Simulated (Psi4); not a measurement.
# One shape, several levels: doublet C6H12O+

Wanted: a comparison of 4 runs (UHF/def2-SVP, UPBE/def2-SVP, USVWN5/def2-SVP, UMP2/def2-SVP) of doublet C6H12O+. 

The results are computed with Psi4 1.11.

### Step 1. The molecule

The species is C6H12O+ (19 atoms), meant as a doublet with charge +1. SMILES of the parent species: `C=COCCCC`. The coordinates come from a PBE0-D4/def2-TZVP relaxation. This is one conformer, not always the lowest. That shape belongs to the parent species and isn't relaxed for this state.

Some bond lengths: C1–C2 1.330 Å, C2–O3 1.343 Å, O3–C4 1.415 Å, C4–C5 1.509 Å, C5–C6 1.520 Å, C6–C7 1.518 Å, C1–H8 1.081 Å, C1–H9 1.081 Å, C2–H10 1.085 Å, C4–H11 1.099 Å, C4–H12 1.097 Å, C5–H13 1.096 Å, C5–H14 1.096 Å, C6–H15 1.096 Å, C6–H16 1.094 Å, C7–H17 1.094 Å. Some angles: C1–C2–O3 128.2°, C2–O3–C4 116.9°, O3–C4–C5 108.6°, C4–C5–C6 113.7°, C5–C6–C7 112.6°, C1–C2–H10 121.6°, O3–C2–H10 110.2°, C2–C1–H8 118.6°, C2–C1–H9 123.6°, O3–C4–H11 109.3°.

### Step 2. Energy and gradient at UHF/def2-SVP (density fitting) (run 1)

calc.in

```
memory 2200 mb

molecule {
  1 2
  C      3.414240    -0.324870    -0.079960
  C      2.455610    -0.400600    -0.999210
  O      1.163470    -0.055510    -0.881370
  C      0.749550     0.455090     0.372190
  C     -0.726340     0.761020     0.303330
  C     -1.596260    -0.467940     0.094160
  C     -3.074990    -0.130800     0.022050
  H      4.411270    -0.647920    -0.344440
  H      3.253820     0.044160     0.923460
  H      2.654060    -0.775970    -1.997840
  H      0.958980    -0.288550     1.153290
  H      1.329180     1.357460     0.604070
  H     -0.900220     1.483200    -0.502040
  H     -1.008790     1.261320     1.236710
  H     -1.417060    -1.176540     0.911390
  H     -1.284250    -0.974230    -0.823550
  H     -3.282730     0.550220    -0.808090
  H     -3.683220    -1.026090    -0.124170
  H     -3.416330     0.356520     0.940020
  units angstrom
  symmetry c1
  no_reorient
  no_com
}

set {
  reference     uhf
  puream        true
  e_convergence 1e-09
  d_convergence 1e-08
  scf_type      df
  maxiter       100
}

E, wfn = gradient('scf/def2-SVP', return_wfn=True)
print_variables()
```

Started as:

```console
psi4 -n 1 calc.in calc.out
```

calc.out:

```text
[...]
  Running in c1 symmetry.
[...]
  Nuclear repulsion =  305.591327957412545
[...]
  Multiplicity = 2
[...]
  Nalpha       = 28
  Nbeta        = 27
[...]
    Number of basis functions: 158
[...]
   @DF-UHF iter   1:  -308.32008217278087   -2.78844e-01   3.16541e-03 ADIIS/DIIS
[...]
   @DF-UHF iter  19:  -308.51219697401859   -1.84173e-11   9.63194e-09 DIIS
[...]
   @S^2 Observed:                7.968444116E-01
[...]
  @DF-UHF Final Energy:  -308.51219697401859
   => Energetics <=
    Nuclear Repulsion Energy =            305.5913279574125454
    One-Electron Energy =               -1012.4206705485603379
    Two-Electron Energy =                 398.3171456171291993
    Total Energy =                       -308.5121969740185932
  UHF NO Occupations:
  HONO-2 :   26  A 1.9985093
  HONO-1 :   27  A 1.9792825
  HONO-0 :   28  A 1.0000000
  LUNO+0 :   29  A 0.0207175
  LUNO+1 :   30  A 0.0014907
[...]
 Multipole Moments:
 ------------------------------------------------------------------------------------
     Multipole            Electronic (a.u.)      Nuclear  (a.u.)        Total (a.u.)
 ------------------------------------------------------------------------------------
 L = 1.  Multiply by 2.5417464519 to convert [e a0] to [Debye]
 Dipole X            :        -22.8367266           26.9348901            4.0981634
 Dipole Y            :          1.5166274           -1.7557445           -0.2391171
 Dipole Z            :         14.0788003          -14.3747498           -0.2959495
 Magnitude           :                                                    4.1157875
[...]
```

Wall time 6.6 s (1 thread of INTEL XEON PLATINUM 8581C at 2.30GHz (Emerald Rapids), shared host); peak memory 0.38 GiB.

### Step 3. A single-point energy at UPBE/def2-SVP (density fitting) (run 2)

job.dat

```
memory 2200 MB

molecule {
  1 2
  C      3.414240    -0.324870    -0.079960
  C      2.455610    -0.400600    -0.999210
  O      1.163470    -0.055510    -0.881370
  C      0.749550     0.455090     0.372190
  C     -0.726340     0.761020     0.303330
  C     -1.596260    -0.467940     0.094160
  C     -3.074990    -0.130800     0.022050
  H      4.411270    -0.647920    -0.344440
  H      3.253820     0.044160     0.923460
  H      2.654060    -0.775970    -1.997840
  H      0.958980    -0.288550     1.153290
  H      1.329180     1.357460     0.604070
  H     -0.900220     1.483200    -0.502040
  H     -1.008790     1.261320     1.236710
  H     -1.417060    -1.176540     0.911390
  H     -1.284250    -0.974230    -0.823550
  H     -3.282730     0.550220    -0.808090
  H     -3.683220    -1.026090    -0.124170
  H     -3.416330     0.356520     0.940020
  symmetry c1
  no_reorient
  no_com
}

set globals {
  reference            uks
  puream               true
  e_convergence        1e-09
  d_convergence        1e-08
  scf_type             df
  dft_radial_points    99
  dft_spherical_points 590
  maxiter              100
}

energy_value, wavefunction = energy("pbe/def2-SVP", return_wfn=True)
oeprop(wavefunction, "WIBERG_LOWDIN_INDICES", "DIPOLE", "MULLIKEN_CHARGES")
print_variables()
```

Started as:

```console
psi4 job.dat job.out -n 1
```

job.out:

```text
[...]
  Running in c1 symmetry.
[...]
  Nuclear repulsion =  305.591327957412545
[...]
  Multiplicity = 2
[...]
  Nalpha       = 28
  Nbeta        = 27
[...]
    Number of basis functions: 158
[...]
   @DF-UKS iter   1:  -309.44179520027183    3.36633e-01   6.84854e-03 DIIS/ADIIS
[...]
   @DF-UKS iter  19:  -310.10049036393218   -2.55795e-12   2.36935e-09 DIIS
[...]
   @S^2 Observed:                7.544236182E-01
[...]
  @DF-UKS Final Energy:  -310.10049036393218
   => Energetics <=
    Nuclear Repulsion Energy =            305.5913279574125454
    One-Electron Energy =               -1013.4089731650573185
    Two-Electron Energy =                 442.5685055885606971
    DFT Exchange-Correlation Energy =     -44.8513507448481192
    Empirical Dispersion Energy =           0.0000000000000000
    VV10 Nonlocal Energy =                  0.0000000000000000
    Total Energy =                       -310.1004903639321810
  UHF NO Occupations:
  HONO-2 :   26  A 1.9997414
  HONO-1 :   27  A 1.9983307
[...]
 Multipole Moments:
 ------------------------------------------------------------------------------------
     Multipole            Electronic (a.u.)      Nuclear  (a.u.)        Total (a.u.)
 ------------------------------------------------------------------------------------
 L = 1.  Multiply by 2.5417464519 to convert [e a0] to [Debye]
 Dipole X            :        -24.3897560           26.9348901            2.5451340
 Dipole Y            :          1.6249785           -1.7557445           -0.1307660
 Dipole Z            :         14.2740912          -14.3747498           -0.1006586
 Magnitude           :                                                    2.5504782
[...]
```

It took 92 s on 1 thread of INTEL XEON PLATINUM 8581C at 2.30GHz (Emerald Rapids), shared host; peak memory 1.5 GiB.

### Step 4. Energy and forces at USVWN5/def2-SVP (density fitting) (run 3)

job.in

```
memory 2200 MB

molecule {
  1 2
  C      6.45197852    -0.61391533    -0.15110250
  C      4.64043037    -0.75702429    -1.88823324
  O      2.19863965    -0.10489870    -1.66554791
  C      1.41644422     0.85999546     0.70333717
  C     -1.37258367     1.43811938     0.57321063
  C     -3.01649422    -0.88427844     0.17793661
  C     -5.81088894    -0.24717618     0.04166846
  H      8.33609216    -1.22439135    -0.65089727
  H      6.14882866     0.08345031     1.74508649
  H      5.01544652    -1.46637078    -3.77537044
  H      1.81220956    -0.54528047     2.17940224
  H      2.51178617     2.56522763     1.14152686
  H     -1.70116925     2.80284179    -0.94871810
  H     -1.90633682     2.38354936     2.33704320
  H     -2.67785530    -2.22333837     1.72227749
  H     -2.42688078    -1.84102788    -1.55628395
  H     -6.20346064     1.03976511    -1.52706878
  H     -6.96027706    -1.93902908    -0.23464729
  H     -6.45592805     0.67372516     1.77638035
  units bohr
  symmetry c1
  no_reorient
  no_com
}

set {
  basis                def2-SVP
  reference            uks
  puream               true
  e_convergence        1e-09
  d_convergence        1e-08
  scf_type             df
  dft_radial_points    99
  dft_spherical_points 590
  maxiter              100
}

E = gradient('scf', dft_functional={"name": "SVWN5", "x_functionals": {"LDA_X": {}}, "c_functionals": {"LDA_C_VWN": {}}})
```

Started as:

```console
psi4 -n 1 job.in job.out
```

job.out:

```text
[...]
  Running in c1 symmetry.
[...]
  Nuclear repulsion =  305.591328071591306
[...]
  Multiplicity = 2
[...]
  Nalpha       = 28
  Nbeta        = 27
[...]
    Number of basis functions: 158
[...]
   @DF-UKS iter   1:  -306.99895813408983    5.35511e-01   7.31356e-03 ADIIS/DIIS
[...]
   @DF-UKS iter  20:  -307.74802493823768   -3.06954e-12   1.03140e-09 DIIS
[...]
   @S^2 Observed:                7.520701254E-01
[...]
  @DF-UKS Final Energy:  -307.74802493823768
   => Energetics <=
    Nuclear Repulsion Energy =            305.5913280715913061
    One-Electron Energy =               -1013.3847938736740844
    Two-Electron Energy =                 442.4445333020870521
    DFT Exchange-Correlation Energy =     -42.3990924382419223
    Empirical Dispersion Energy =           0.0000000000000000
    VV10 Nonlocal Energy =                  0.0000000000000000
    Total Energy =                       -307.7480249382376769
  UHF NO Occupations:
  HONO-2 :   26  A 1.9998944
  HONO-1 :   27  A 1.9993017
[...]
 Multipole Moments:
 ------------------------------------------------------------------------------------
     Multipole            Electronic (a.u.)      Nuclear  (a.u.)        Total (a.u.)
 ------------------------------------------------------------------------------------
 L = 1.  Multiply by 2.5417464519 to convert [e a0] to [Debye]
 Dipole X            :        -24.6987472           26.9348900            2.2361429
 Dipole Y            :          1.6366149           -1.7557446           -0.1191296
 Dipole Z            :         14.3280586          -14.3747497           -0.0466911
 Magnitude           :                                                    2.2398007
[...]
```

Run time: 69 s. Hardware: 1 thread of INTEL XEON PLATINUM 8581C at 2.30GHz (Emerald Rapids), shared host; peak memory 1.2 GiB.

### Step 5. The energy at UMP2/def2-SVP (fitted SCF) (run 4)

c6h12o.inp

```
memory 2200 MB

molecule system {
  1 2
  C
  C 1 1.330311
  O 2 1.342609 1 128.18753
  C 3 1.415434 2 116.86516 1 -0.0259
  C 4 1.508836 3 108.58868 2 -179.20964
  C 5 1.52015 4 113.71101 3 64.44654
  C 6 1.518389 5 112.60285 4 -179.7255
  H 1 1.080916 2 118.59355 3 -179.97651
  H 1 1.081096 8 117.77426 2 -179.95954
  H 2 1.085148 1 121.58878 8 -0.02041
  H 4 1.098626 3 109.25336 2 -58.17931
  H 4 1.097274 11 107.80056 3 -118.58997
  H 5 1.095627 4 108.81016 12 61.69287
  H 5 1.096028 13 106.51199 4 115.969
  H 6 1.096399 7 109.75972 5 121.68387
  H 6 1.093559 15 106.24015 5 117.4094
  H 7 1.093653 6 111.05727 16 -61.62489
  H 7 1.092185 17 107.64034 6 -122.32727
  H 7 1.093921 18 107.68275 17 115.60177
  symmetry c1
  no_reorient
  no_com
}

set globals {
  basis def2-SVP
  reference uhf
  puream true
  e_convergence 1e-09
  d_convergence 1e-08
  scf_type df
  num_frozen_docc 7
  mp2_type conv
  maxiter 100
}

e, wfn = energy('mp2', return_wfn=True)
print_variables()
```

Started as:

```console
psi4 -n 1 c6h12o.inp c6h12o.out
```

c6h12o.out:

```text
[...]
  Running in c1 symmetry.
[...]
  Nuclear repulsion =  305.591349422768417
[...]
  Multiplicity = 2
[...]
  Nalpha       = 28
  Nbeta        = 27
[...]
    Number of basis functions: 158
[...]
   @DF-UHF iter   1:  -308.32008214931119   -2.78843e-01   3.16541e-03 ADIIS/DIIS
[...]
   @DF-UHF iter  19:  -308.51219697537476   -1.88720e-11   9.63181e-09 DIIS
[...]
   @S^2 Observed:                7.968443316E-01
[...]
  @DF-UHF Final Energy:  -308.51219697537476
   => Energetics <=
    Nuclear Repulsion Energy =            305.5913494227684168
    One-Electron Energy =               -1012.4207119350164703
    Two-Electron Energy =                 398.3171655368732900
    Total Energy =                       -308.5121969753747635
  UHF NO Occupations:
  HONO-2 :   26  A 1.9985093
  HONO-1 :   27  A 1.9792826
  HONO-0 :   28  A 1.0000000
  LUNO+0 :   29  A 0.0207174
  LUNO+1 :   30  A 0.0014907
[...]
	SCS-MP2 Total Energy (a.u.)        :  -309.49613113706715
	SOS-MP2 Total Energy (a.u.)        :  -309.41837187397465
	SCSN-MP2 Total Energy (a.u.)       :  -308.92276588450318
[...]
	SOS-PI-MP2 Total Energy (a.u.)     :  -309.56940102374131
[...]
	MP2 Total Energy (a.u.)            :  -309.50062051348550
[...]
```

It took 25 s on 1 thread of INTEL XEON PLATINUM 8581C at 2.30GHz (Emerald Rapids), shared host; peak memory 1.4 GiB.

### Step 6. Overview of the runs

| run | level | task | integration grid | energy (Eh) | HOMO energy (eV) | LUMO energy (eV) | ⟨S²⟩ | wall time |
| --- | --- | --- | --- | --- | --- | --- | --- | --- |
| 1 | UHF/def2-SVP (density fitting) | gradient | – | -308.512197 | -16.15 | -6.52 | 0.797 | 6.6 s |
| 2 | UPBE/def2-SVP (density fitting) | energy | 99 radial × 590 angular | -310.100490 | -11.76 | -11.51 | 0.754 | 92 s |
| 3 | USVWN5/def2-SVP (density fitting) | gradient | 99 radial × 590 angular | -307.748025 | -11.88 | -11.67 | 0.752 | 69 s |
| 4 | UMP2/def2-SVP (fitted SCF) | energy | – | -309.500621 | -16.15 | -6.52 | 0.797 | 25 s |

### Step 7. What came out

| quantity | value |
| --- | --- |
| run 4: total energy | -309.50062 Eh |
| run 4: HOMO energy (Hartree–Fock orbitals) (highest over α and β) | -16.15 eV |
| run 4: LUMO energy (Hartree–Fock orbitals) (lowest over α and β) | -6.52 eV |
| run 4: correlation energy (7 core orbitals frozen) | -988.4 mEh |
| run 4: ⟨S²⟩ of the reference determinant | 0.797 |

What this shows: Totals of different functionals can't be ranked against each other. All runs together took 3.2 min, the longest 92 s.
